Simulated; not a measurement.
**HBr with F2: structure and interaction energy**

Program: an electronic-structure code, Gaussian basis. Level of theory: PBE0-D4 structure, single points in def2-TZVPPD. These are calculated values, not measurements.

Levels: PBE-D4, revPBE-D4, BLYP-D4, r2SCAN-D4, B97M-V, PBE0-D4, B3LYP-D4, HSE06-D4, wB97X-V, wB97M-V, B2PLYP, Hartree-Fock, MP2, CCSD, CCSD(T). The reference is CCSD(T) extrapolated to the basis limit. For elements past Ar these valence bases correlate outer-core shells poorly and lack relativity, so that limit is rough.

Cores are frozen in the correlated methods. Filled d shells of the heavier atoms are correlated. B3LYP uses VWN-RPA correlation. B2PLYP carries no dispersion term here.

**1. The starting structure**

The pair, from a GFN2-xTB docking trial: 4 atoms, charge 0, spin multiplicity 1.

Atoms are counted from 1 here; the program's logs count them from 0.

Bond lengths: Br1–H2 1.401 Å, F3–F4 1.407 Å.

Geometry (Å):

```xyz
4

Br   -0.6696    0.0077   -1.9663
H     0.6347   -0.0369   -1.4557
F    -0.6130    0.3082    1.8163
F     0.6479   -0.2790    1.6057
```

Atoms 1 to 2 are fragment A (HBr), the rest fragment B (F2).

**2. A first relaxation in a small basis**

Input file pre/in.yaml:

```yaml
crystal:
  periodic: [false, false, false]
  atoms:
    - {symbol: Br, position_ang: [-0.669600, 0.007700, -1.966300]}
    - {symbol: H, position_ang: [0.634700, -0.036900, -1.455700]}
    - {symbol: F, position_ang: [-0.613000, 0.308200, 1.816300]}
    - {symbol: F, position_ang: [0.647900, -0.279000, 1.605700]}
basis:
  gaussian: {orbitals: def2-SVP}
hamiltonian: {xc: pbe, dispersion: d4}
relax: {f_tol: 0.03, max_steps: 250}
```

On the command line:

```
$ dft run in.yaml --threads 2 --pin off --events-out ev --progress --plain --max-ram 5222MiB
```

**Question.** How long does this run take on 2 threads of Arm Neoverse V2, shared host?

About 6 s.
